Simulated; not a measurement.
Write a Python script for the program, Python API that makes energies of removing a hydrogen of CH6B2Si, SMILES B[SiH]1BC1. Use (for the species named): r2scan0, pcseg-2 basis, multiplicity 1.

Input file `ch6b2si.xyz`:
```text
10

B    -1.32250    0.97670   -0.83690
Si    0.34770    0.13620   -0.72160
B     0.16620   -1.36660    0.63430
C     1.08740   -0.03430    0.91660
H    -1.86960    1.18010   -1.92300
H    -1.89160    1.45780    0.12320
H     1.06490   -0.40590   -1.89620
H    -0.16420   -2.40820    0.98120
H     0.55320    0.62060    1.73360
H     2.11160   -0.20750    0.99170
```

Script `run_bde.py`:
```python
import dft as az


def energy_of(molecule, charge=0, unpaired=0):
    calc = molecule.calculation().basis(gaussian='pcseg-2').functional('r2scan0')
    if charge:
        calc = calc.charge(charge)
    if unpaired:
        calc = calc.spin('collinear', total=unpaired)
    return calc.run(threads=1).report['free_energy_ev']

def without(molecule, index):
    rest = az.Crystal.molecule()
    for i, site in enumerate(molecule.cartesian_sites):
        if i != index:
            rest = rest.atom(site.symbol, site.position_ang)
    return rest

molecule = az.Crystal.molecule_from_extxyz('ch6b2si.xyz')

whole = energy_of(molecule, 0)
hydrogen = energy_of(az.Crystal.molecule().atom('H', (0, 0, 0)), 0, 1)
print(f'E(molecule) = {whole:.5f} eV, E(H) = {hydrogen:.5f} eV')
for index in [5, 6, 7]:
    radical = energy_of(without(molecule, index), 0, 1)
    print(f'H{index}: homolysis {23.060548 * (radical + hydrogen - whole):.1f} kcal/mol')
    anion = energy_of(without(molecule, index), -1)
    print(f'H{index}: loss of a proton {23.060548 * (anion - whole):.1f} kcal/mol')
```

```console
$ python run_bde.py
E(molecule) = -10359.95290 eV, E(H) = -13.60583 eV
H5: homolysis 102.9 kcal/mol
H5: loss of a proton 409.4 kcal/mol
H6: homolysis 86.9 kcal/mol
H6: loss of a proton 362.8 kcal/mol
H7: homolysis 102.7 kcal/mol
H7: loss of a proton 380.0 kcal/mol
```

Reading the output:
- Total energies depend on the basis set; only differences at equal settings carry meaning.
- The geometry is a force-field or estimated start, not a minimum of this method, and the basis set is short of its limit. All parts are taken at fixed geometry, without zero-point energy.
- Anions want diffuse functions, which this basis lacks.
- Run time: 2.7 min on 1 thread of Arm Neoverse V2, with other jobs on the host, peak memory 0.56 GiB.

(Lines on the test bed's own set-up are left out of the output.)
